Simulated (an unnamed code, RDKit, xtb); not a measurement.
**Isomers of C4H6N2O2, a sample narrowed down**

A sample of isomers of C4H6N2O2 is drawn. Aim: find which of them has the lowest free energy at 298.15 K, then its properties. The sample is small against all isomers, and the most stable one of this formula need not be in it.

Plan: many cheap relaxations first (GFN2-xTB), then density-functional screening, relaxation at B3LYP/def2-SVP, vibrations (at GFN2-xTB) and a final energy. The numbers are computed, not measured.

## (1) Candidates

Isomers were taken from a list of plausible structures; this is a sample, not all of them. That gives 8 candidates.

| label | SMILES | spin |
| --- | --- | --- |
| c158 | NC(=O)/C=C/NC=O | singlet |
| c192 | COc1oncc1N | singlet |
| c223 | COc1nc(C)no1 | singlet |
| c284 | COc1nnc(C)o1 | singlet |
| c320 | COCc1ncno1 | singlet |
| c547 | COCc1cnno1 | singlet |
| c670 | C=C(NC=O)C(N)=O | singlet |
| c951 | N=CC(=N)COC=O | singlet |

Candidates are built by distance geometry, with a force field where one applies, in up to four conformers (letters a to d).

## (2) Cheap relaxation of all starts

All 22 starts are relaxed the same way. One of them, c223a (taken from a list of plausible isomers, embedded by distance geometry and MMFF94), in full:

File start.xyz:

```xyz
14
c223a
C      1.660982     1.442752    -0.530838
C     -0.099010     0.112102     0.184599
C     -1.547878     0.288670     1.644130
C     -2.316338     0.781434     2.798241
N     -0.480971     0.954636     1.106394
N     -1.839930    -0.922534     1.070379
O      0.967752     0.262358    -0.742243
O     -0.845302    -1.009207     0.056516
H      2.122297     1.530495     0.443922
H      1.022892     2.364163    -0.708271
H      2.452872     1.420546    -1.265430
H     -3.398349     0.914369     2.478288
H     -2.295373     0.142666     3.610072
H     -1.980207     1.744231     3.114562
```

The run is started by

```
$ xtb start.xyz --gfn 2 --opt
```

The log of the run, cut to the lines that bear on the results:

```text
* xtb version 6.7.1
[...]
          :  # basis functions                  38          :
[...]
          :  # electrons                        44          :
[...]
          :  Hamiltonian                  GFN2-xTB          :
[...]
          :  net charge                          0          :
          :  unpaired electrons                  0          :
[...]
   *** convergence criteria satisfied after 11 iterations ***
[...]
   *** GEOMETRY OPTIMIZATION CONVERGED AFTER 7 ITERATIONS ***
[...]
   *** convergence criteria satisfied after 3 iterations ***
[...]
         ::                     SUMMARY                     ::
         :::::::::::::::::::::::::::::::::::::::::::::::::::::
         :: total energy             -25.585884784035 Eh    ::
         :: gradient norm              0.000724309330 Eh/a0 ::
         :: HOMO-LUMO gap              4.452306441634 eV    ::
         ::.................................................::
         :: SCC energy               -25.837357125752 Eh    ::
         :: -> isotropic ES            0.043872762387 Eh    ::
         :: -> anisotropic ES         -0.000813811668 Eh    ::
         :: -> anisotropic XC          0.014573025455 Eh    ::
         :: -> dispersion             -0.008768467796 Eh    ::
         :: repulsion energy           0.251472341716 Eh    ::
         :: add. restraining           0.000000000000 Eh    ::
         :: total charge              -0.000000000000 e     ::
         :::::::::::::::::::::::::::::::::::::::::::::::::::::
[...]
        22        2.0000           -0.4088443             -11.1252 (HOMO)
        23                         -0.2452251              -6.6729 (LUMO)
[...]
     #   Z          covCN         q      C6AA      α(0)
     1   6          3.676     0.023    20.407     6.472
     2   6          3.115     0.380    20.462     7.410
     3   6          3.167     0.175    23.933     7.994
     4   6          3.756    -0.123    22.905     6.824
     5   7          1.859    -0.355    30.082     8.129
     6   7          1.975    -0.164    25.305     7.460
     7   8          1.704    -0.236    17.915     5.715
     8   8          1.818    -0.152    16.571     5.497
     9   1          0.924     0.072     2.059     2.244
    10   1          0.924     0.072     2.061     2.245
    11   1          0.925     0.086     1.919     2.167
    12   1          0.925     0.073     2.053     2.241
    13   1          0.925     0.073     2.052     2.240
    14   1          0.925     0.074     2.044     2.236
[...]
     #   Z sym  total        # sym  WBO       # sym  WBO       # sym  WBO
 ---------------------------------------------------------------------------
     1   6      3.907 --    11      0.980     9      0.978    10      0.978
                             7      0.945
     2   6      3.919 --     5      1.484     7      1.144     8      1.142
                             6      0.107
     3   6      3.965 --     6      1.613     5      1.220     4      1.033
     4   6      3.991 --     3      1.033    14      0.982    12      0.964
                            13      0.964
     5   7      2.985 --     2      1.484     3      1.220
     6   7      2.909 --     3      1.613     8      1.038     2      0.107
     7   8      2.299 --     2      1.144     1      0.945
     8   8      2.416 --     2      1.142     6      1.038
     9   1      0.995 --     1      0.978
    10   1      0.995 --     1      0.978
[...]
molecular dipole:
                 x           y           z       tot (Debye)
 q only:        0.509       1.012       0.244
   full:        0.611       1.031       0.160       3.073
molecular quadrupole (traceless):
[...]
          | TOTAL ENERGY              -25.585884784035 Eh   |
          | GRADIENT NORM               0.000724309330 Eh/α |
          | HOMO-LUMO GAP               4.452306441634 eV   |
           -------------------------------------------------
[...]
```

## (3) What the search left

22 of the 22 relaxations converged. 22 distinct structures remain:

| label | start | SMILES after | spin | energy (kcal/mol) |
| --- | --- | --- | --- | --- |
| c284a | drawn | COc1nnc(C)o1 | singlet | 0.0 |
| c223a | drawn | COc1nc(C)no1 | singlet | 8.6 |
| c223b | drawn | COc1nc(C)no1 | singlet | 9.3 |
| c158b | drawn | NC(=O)/C=C/NC=O | singlet | 11.3 |
| c158c | drawn | NC(=O)/C=C/NC=O | singlet | 11.3 |
| c670a | drawn | C=C(NC=O)C(N)=O | singlet | 11.6 |
| c158a | drawn | NC(=O)/C=C/NC=O | singlet | 11.7 |
| c670b | drawn | C=C(NC=O)C(N)=O | singlet | 14.6 |
| c158d | drawn | NC(=O)/C=C/NC=O | singlet | 15.8 |
| c670c | drawn | C=C(NC=O)C(N)=O | singlet | 16.7 |
| c320a | drawn | COCc1ncno1 | singlet | 27.9 |
| c320c | drawn | COCc1ncno1 | singlet | 28.7 |
| c320b | drawn | COCc1ncno1 | singlet | 30.0 |
| c192a | drawn | COc1oncc1N | singlet | 31.3 |
| c192b | drawn | COc1oncc1N | singlet | 35.8 |
| c951c | drawn | N=CC(=N)COC=O | singlet | 44.0 |
| c951b | drawn | N=CC(=N)COC=O | singlet | 44.3 |
| c547b | drawn | COCc1cnno1 | singlet | 44.9 |
| c951d | drawn | N=CC(=N)COC=O | singlet | 45.1 |
| c547a | drawn | COCc1cnno1 | singlet | 45.7 |
| c547c | drawn | COCc1cnno1 | singlet | 45.9 |
| c951a | drawn | N=CC(=N)COC=O | singlet | 46.0 |

## (4) Single points on the low minima

A choice of the minima (the low ones first, few conformers of a pattern, up to a cap) and the lowest that fell apart get a single point at r2SCAN-D4/def2-SVP on the tight-binding geometry, and one at HF/STO-3G for comparison. The lowest singlets are also tried as triplets at the same geometry (label ending in t). Within 30 kcal/mol but not screened, among others: c158a, c158d, c670c, c320b. The first, c284a:

File input.yaml:

```yaml
crystal:
  periodic: [false, false, false]
  atoms:
    - {symbol: C, position_ang: [1.221955, 1.271470, -0.966024]}
    - {symbol: C, position_ang: [0.120935, -0.184345, 0.466902]}
    - {symbol: C, position_ang: [-1.339222, 0.299521, 1.915724]}
    - {symbol: C, position_ang: [-2.257861, 1.118088, 2.730493]}
    - {symbol: N, position_ang: [-0.218714, -1.292204, 1.035336]}
    - {symbol: "N", position_ang: [-1.154388, -0.970162, 1.961590]}
    - {symbol: O, position_ang: [1.006347, -0.049223, -0.494856]}
    - {symbol: O, position_ang: [-0.545488, 0.886341, 0.965843]}
    - {symbol: H, position_ang: [1.585268, 1.918826, -0.163664]}
    - {symbol: H, position_ang: [0.303291, 1.694122, -1.380728]}
    - {symbol: H, position_ang: [1.976178, 1.184376, -1.744477]}
    - {symbol: H, position_ang: [-2.958391, 1.649077, 2.088159]}
    - {symbol: H, position_ang: [-2.799669, 0.461346, 3.402706]}
    - {symbol: H, position_ang: [-1.696662, 1.852575, 3.306497]}
basis:
  gaussian:
    orbitals: def2-SVP
total_charge: 0
scf:
  lower_state_search: off
hamiltonian:
  xc: r2scan
  dispersion: d4
```

The run is started by

```
$ dft run input.yaml --threads 4 --pin off --max-ram 7830MiB --events-out events.jsonl --progress --plain --runs-dir runs
```

The log of the run, cut to the lines that bear on the results:

```text
Warning: RAYON_NUM_THREADS=4 ignored (pool sized by the plan → 4); use --threads N
Functional definition: r2SCAN
  name "r2SCAN"
[...]
1610 factors; their error is unknown
[...]
mean field -11303.87480560 eV, -415.4097370643 hartree, gradient 6.1e-6 eV, S^2 0.000000; 0 other end points of the search recorded, 0 dependent functions left out
reference -11303.87481542 eV, -415.4097374251 hartree; 30, 30 occupied and 112, 112 virtual orbitals, 1610 factors
Total energy: -11303.95803329 eV, -415.4127956255 hartree
Checks for a lower state left out: stability, starts, cluster_reference, orbital_swaps, neighbouring_geometries, increment
```

Wall time 1.4 s (4 threads of Arm Neoverse V2, shared host); peak memory 0.18 GiB.

Relative energies in kcal/mol, each column from its lowest structure that stays in one piece:

| label | SMILES | spin | GFN2-xTB | HF/STO-3G | r2SCAN-D4/def2-SVP |
| --- | --- | --- | --- | --- | --- |
| c670a | C=C(NC=O)C(N)=O | singlet | 11.6 | 51.8 | 0.0 |
| c158c | NC(=O)/C=C/NC=O | singlet | 11.3 | 49.4 | 0.3 |
| c158b | NC(=O)/C=C/NC=O | singlet | 11.3 | 48.5 | 0.5 |
| c670b | C=C(NC=O)C(N)=O | singlet | 14.6 | 55.4 | 5.6 |
| c284a | COc1nnc(C)o1 | singlet | 0.0 | 1.9 | 39.2 |
| c223a | COc1nc(C)no1 | singlet | 8.6 | 0.0 | 40.5 |
| c223b | COc1nc(C)no1 | singlet | 9.3 | 2.2 | 42.6 |
| c320a | COCc1ncno1 | singlet | 27.9 | 13.0 | 57.1 |
| c320c | COCc1ncno1 | singlet | 28.7 | 13.2 | 57.3 |
| c670at | C=C(NC=O)C(N)=O | triplet | – | – | 73.4 |
| c158ct | NC(=O)/C=C/NC=O | triplet | – | – | 77.7 |

Measured from c670a, GFN2-xTB misplaces c284a by 51 kcal/mol against r2SCAN-D4/def2-SVP, so minima dropped on its energies alone could hide the lowest isomer.

## (5) Refinement at B3LYP/def2-SVP

3 candidates are relaxed at B3LYP/def2-SVP (chosen among the lowest in one piece, one conformer a pattern). The first, c670a:

File input.yaml:

```yaml
crystal:
  periodic: [false, false, false]
  atoms:
    - symbol: C
      position_ang: [-1.889913, -1.179661, 0.880218]
    - symbol: C
      position_ang: [-0.604946, -0.860501, 0.725230]
    - symbol: C
      position_ang: [0.412712, -3.082409, 1.101128]
    - symbol: C
      position_ang: [-0.067473, 0.507322, 0.408581]
    - symbol: "N"
      position_ang: [0.455585, -1.757674, 0.834006]
    - symbol: "N"
      position_ang: [-0.957421, 1.505875, 0.268287]
    - symbol: O
      position_ang: [-0.571464, -3.746582, 1.301225]
    - symbol: O
      position_ang: [1.132535, 0.680213, 0.287378]
    - symbol: H
      position_ang: [-2.681056, -0.458617, 0.789643]
    - symbol: H
      position_ang: [-2.176197, -2.190673, 1.106606]
    - symbol: H
      position_ang: [1.349272, -1.293930, 0.678595]
    - symbol: H
      position_ang: [1.431732, -3.513240, 1.117886]
    - symbol: H
      position_ang: [-1.944727, 1.368084, 0.374147]
    - symbol: H
      position_ang: [-0.611505, 2.427174, 0.057373]
basis:
  gaussian:
    orbitals: def2-SVP
relax:
  f_tol: 0.006
scf:
  lower_state_search: "off"
hamiltonian:
  xc: {name: B3LYP}
```

The run is started by

```
$ dft run input.yaml --threads 4 --pin off --max-ram 7830MiB --events-out events.jsonl --progress --plain --runs-dir runs
```

The log of the run, cut to the lines that bear on the results:

```text
Warning: RAYON_NUM_THREADS=4 ignored (pool sized by the plan → 4); use --threads N
[...]
Functional definition: B3LYP
  name "B3LYP"
[...]
1604 factors; integrals over basis functions are off by at most 4.1e-4 eV
[...]
mean field -11311.64256475 eV, -415.6951969480 hartree, gradient 2.8e-6 eV, S^2 0.000000; 0 other end points of the search recorded, 0 dependent functions left out
[...]
reference -11311.64279866 eV, -415.6952055440 hartree; 30, 30 occupied and 112, 112 virtual orbitals, 1604 factors
relax step   1: F+E_penalty+E_count = -11311.64256475 eV  Δ(F+E_penalty+E_count) = +0.000e0 eV  max|allowed force component| = 7.342e-1 eV/Å  Δτ_max = 0.0000 Å  (18 SCF iters, accepted)
[...]
relax step   7: F+E_penalty+E_count = -11311.68369684 eV  Δ(F+E_penalty+E_count) = -1.932e-6 eV  max|allowed force component| = 1.094e-2 eV/Å  Δτ_max = 0.0038 Å  (15 SCF iters, accepted)
[...]
Atom 5 at    -0.968024     1.522084     0.270790 Å, force    -0.000063     0.000699    -0.000343 eV/Å
Atom 6 at    -0.565859    -3.760999     1.314290 Å, force    -0.000264     0.000255    -0.000373 eV/Å
Atom 7 at     1.133437     0.684680     0.275057 Å, force    -0.000421     0.000169    -0.000739 eV/Å
Atom 8 at    -2.682106    -0.429231     0.771702 Å, force     0.001443    -0.000520    -0.000558 eV/Å
Atom 9 at    -2.206627    -2.207147     1.106214 Å, force     0.000401    -0.001744     0.000606 eV/Å
Atom 10 at     1.367037    -1.307351     0.674424 Å, force    -0.000152     0.000213     0.000153 eV/Å
Atom 11 at     1.456858    -3.535724     1.125696 Å, force    -0.000105    -0.000434     0.000073 eV/Å
Atom 12 at    -1.962683     1.397141     0.386312 Å, force     0.000524    -0.000053     0.000336 eV/Å
Atom 13 at    -0.608278     2.444754     0.059987 Å, force    -0.000210     0.000476     0.000080 eV/Å
Dipole moment:    -0.252296     0.669449    -0.109160 e Å
Checks for a lower state left out: stability, starts, cluster_reference, orbital_swaps, neighbouring_geometries, increment
```

Run time: 14 s. Hardware: 4 threads of Arm Neoverse V2, shared host; peak memory 0.37 GiB.

Energy change by step (eV): 0.0000, -0.0372, -0.0406, -0.0407, -0.0396, -0.0411, -0.0411, -0.0411.

After the run. Bond lengths: C1–C2 1.347 Å, C2–C4 1.518 Å, C2–N5 1.396 Å, C3–N5 1.367 Å, C4–N6 1.355 Å, C3–O7 1.213 Å, C4–O8 1.225 Å, C1–H9 1.091 Å, C1–H10 1.089 Å, N5–H11 1.021 Å, C3–H12 1.117 Å, N6–H13 1.009 Å, N6–H14 1.013 Å. Some angles: C1–C2–C4 125.2°, C1–C2–N5 125.6°, C4–C2–N5 109.2°, C2–C4–N6 117.9°, C2–C4–O8 119.6°, N6–C4–O8 122.5°, C2–N5–C3 128.2°, N5–C3–O7 126.2°, C2–C1–H9 120.9°, C2–C1–H10 120.8°.

## (6) After refinement

| label | spin | r2SCAN-D4/def2-SVP (kcal/mol) | B3LYP/def2-SVP, relaxed (kcal/mol) | time |
| --- | --- | --- | --- | --- |
| c158c | singlet | 0.3 | 0.0 | 11 s |
| c670a | singlet | 0.0 | 0.5 | 14 s |
| c284a | singlet | 39.2 | 39.5 | 11 s |

c158c: Bond lengths: C1–C2 1.491 Å, C2–C3 1.346 Å, C1–N5 1.367 Å, C3–N6 1.390 Å, C4–N6 1.377 Å, C1–O7 1.223 Å, C4–O8 1.209 Å, N5–H9 1.011 Å, N5–H10 1.012 Å, C2–H11 1.089 Å, C3–H12 1.095 Å, N6–H13 1.014 Å, C4–H14 1.117 Å. Some angles: C1–C2–C3 117.7°, C2–C1–N5 114.3°, C2–C1–O7 123.5°, N5–C1–O7 122.1°, C2–C3–N6 127.9°, C3–N6–C4 127.5°, N6–C4–O8 125.7°, C1–C2–H11 121.0°, C3–C2–H11 121.3°, C2–C3–H12 117.6°.

c670a: Bond lengths: C1–C2 1.347 Å, C2–C4 1.518 Å, C2–N5 1.396 Å, C3–N5 1.367 Å, C4–N6 1.355 Å, C3–O7 1.213 Å, C4–O8 1.225 Å, C1–H9 1.091 Å, C1–H10 1.089 Å, N5–H11 1.021 Å, C3–H12 1.117 Å, N6–H13 1.009 Å, N6–H14 1.013 Å. Some angles: C1–C2–C4 125.2°, C1–C2–N5 125.6°, C4–C2–N5 109.2°, C2–C4–N6 117.9°, C2–C4–O8 119.6°, N6–C4–O8 122.5°, C2–N5–C3 128.2°, N5–C3–O7 126.2°, C2–C1–H9 120.9°, C2–C1–H10 120.8°.

c284a: Bond lengths: C3–C4 1.483 Å, C2–N5 1.292 Å, C3–N6 1.290 Å, N5–N6 1.391 Å, C1–O7 1.425 Å, C2–O7 1.319 Å, C2–O8 1.357 Å, C3–O8 1.378 Å, C1–H9 1.102 Å, C1–H10 1.102 Å, C1–H11 1.097 Å, C4–H12 1.102 Å, C4–H13 1.097 Å, C4–H14 1.102 Å. Some angles: C4–C3–N6 129.6°, C4–C3–O8 119.0°, N6–C3–O8 111.4°, C2–N5–N6 105.4°, N5–C2–O7 126.9°, N5–C2–O8 113.5°, O7–C2–O8 119.6°, C3–N6–N5 107.7°, C1–O7–C2 118.6°, C2–O8–C3 102.0°.

## (7) Harmonic analysis of the finalists

The lowest few in one piece go on as finalists. In this search the thermal terms come from GFN2-xTB at its own nearest minimum. The first, c158c:

File start.xyz:

```xyz
14
c158c
C     -0.775671    -1.319427    -1.875888
C     -0.529074    -0.913561    -0.463062
C     -1.577544    -0.463099     0.250755
C     -0.524829     0.027435     2.444367
N      0.335119    -1.767277    -2.535762
N     -1.589336    -0.032723     1.572830
O     -1.873161    -1.262752    -2.413025
O      0.613304    -0.292094     2.191641
H      1.244318    -1.813217    -2.096960
H      0.236042    -2.057230    -3.500677
H      0.466185    -0.980197    -0.025100
H     -2.550689    -0.421013    -0.248409
H     -2.482713     0.273680     1.942444
H     -0.839747     0.416754     3.442834
```

The run is started by

```
$ xtb start.xyz --gfn 2 --ohess tight
```

The log of the run, cut to the lines that bear on the results:

```text
* xtb version 6.7.1
[...]
          :  # basis functions                  38          :
[...]
          :  # electrons                        44          :
[...]
          :  Hamiltonian                  GFN2-xTB          :
[...]
          :  net charge                          0          :
          :  unpaired electrons                  0          :
[...]
   *** convergence criteria satisfied after 11 iterations ***
[...]
   *** GEOMETRY OPTIMIZATION CONVERGED AFTER 8 ITERATIONS ***
[...]
   *** convergence criteria satisfied after 3 iterations ***
[...]
         ::                     SUMMARY                     ::
         :::::::::::::::::::::::::::::::::::::::::::::::::::::
         :: total energy             -25.581606819588 Eh    ::
         :: gradient norm              0.000173509995 Eh/a0 ::
         :: HOMO-LUMO gap              3.295807925028 eV    ::
         ::.................................................::
         :: SCC energy               -25.894405252319 Eh    ::
         :: -> isotropic ES            0.072921055871 Eh    ::
         :: -> anisotropic ES          0.003489963447 Eh    ::
         :: -> anisotropic XC          0.005985321850 Eh    ::
         :: -> dispersion             -0.008766957219 Eh    ::
         :: repulsion energy           0.312798432731 Eh    ::
         :: add. restraining           0.000000000000 Eh    ::
         :: total charge               0.000000000000 e     ::
         :::::::::::::::::::::::::::::::::::::::::::::::::::::
[...]
        22        2.0000           -0.3923972             -10.6777 (HOMO)
        23                         -0.2712785              -7.3819 (LUMO)
[...]
molecular dipole:
                 x           y           z       tot (Debye)
 q only:       -0.013       0.150       0.456
   full:       -0.065       0.230       0.668       1.803
molecular quadrupole (traceless):
[...]
          | TOTAL ENERGY              -25.581606819588 Eh   |
          | TOTAL ENTHALPY            -25.469818938834 Eh   |
          | TOTAL FREE ENERGY         -25.513017244674 Eh   |
          | GRADIENT NORM               0.000173492878 Eh/α |
[...]
```

## (8) Zero-point energy and free-energy terms

As xtb prints them, at 298.15 K, with its own treatment of low modes:

| label | SMILES | spin | lowest mode (cm⁻¹) | zero-point (kcal/mol) | G − E (kcal/mol) |
| --- | --- | --- | --- | --- | --- |
| c158c | NC(=O)/C=C/NC=O | singlet | 56 | 64.1 | 43.0 |
| c670a | C=C(NC=O)C(N)=O | singlet | 40 | 63.9 | 43.2 |
| c284a | COc1nnc(C)o1 | singlet | 86 | 65.1 | 44.6 |

## (9) The final energy

Single points at CCSD(T)/def2-SVP + MP2/def2-TZVPP - MP2/def2-SVP on the refined geometries decide the order.

c158c, CCSD(T)/def2-SVP:

File input.yaml:

```yaml
crystal:
  periodic: [false, false, false]
  atoms:
    - {symbol: C, position_ang: [-0.775671, -1.319427, -1.875888]}
    - {symbol: C, position_ang: [-0.529074, -0.913561, -0.463062]}
    - {symbol: C, position_ang: [-1.577544, -0.463099, 0.250755]}
    - {symbol: C, position_ang: [-0.524829, 0.027435, 2.444367]}
    - {symbol: "N", position_ang: [0.335119, -1.767277, -2.535762]}
    - {symbol: "N", position_ang: [-1.589336, -0.032723, 1.572830]}
    - {symbol: O, position_ang: [-1.873161, -1.262752, -2.413025]}
    - {symbol: O, position_ang: [0.613304, -0.292094, 2.191641]}
    - {symbol: H, position_ang: [1.244318, -1.813217, -2.096960]}
    - {symbol: H, position_ang: [0.236042, -2.057230, -3.500677]}
    - {symbol: H, position_ang: [0.466185, -0.980197, -0.025100]}
    - {symbol: H, position_ang: [-2.550689, -0.421013, -0.248409]}
    - {symbol: H, position_ang: [-2.482713, 0.273680, 1.942444]}
    - {symbol: H, position_ang: [-0.839747, 0.416754, 3.442834]}
basis:
  gaussian: {orbitals: def2-SVP}
correlation: {method: ccsd_t, frozen_orbitals: {C: 1, H: 0, O: 1, "N": 1}}
```

The run is started by

```
$ dft run input.yaml --threads 4 --pin off --max-ram 7830MiB --events-out events.jsonl --progress --plain --runs-dir runs
```

The log of the run, cut to the lines that bear on the results:

```text
Warning: RAYON_NUM_THREADS=4 ignored (pool sized by the plan → 4); use --threads N
Functional definition: HF
  name "HF"
[...]
1436 factors; integrals over basis functions are off by at most 1.5e-3 eV
[...]
mean field -11246.23180761 eV, -413.2913959598 hartree, gradient 1.3e-6 eV, S^2 0.000000; 0 other end points of the search recorded, 0 dependent functions left out
8 core orbitals not correlated: weight in the atoms' cores, before any rotation towards them, 1.000 or more for the frozen orbitals, at most 0.000 for the correlated occupied ones
reference -11246.23180761 eV, -413.2913959598 hartree; 22, 22 occupied and 112, 112 virtual orbitals, 1436 factors
second order -32.83928354 eV of doubles, -0.00000000 eV of singles
cycle   1  -32.82567061 eV  change    1.4e-2 eV  update   1.6e-1
[...]
cycle  12  -33.98305743 eV  change   -8.0e-6 eV  update   9.7e-6
perturbative correction -1.21696123 eV, -0.0447225002 hartree
Total energy: -11281.43182627 eV, -414.5849727862 hartree
```

It took 34 s on 4 threads of Arm Neoverse V2, shared host; peak memory 1.3 GiB.

(Part 1 of 2 ends here.)
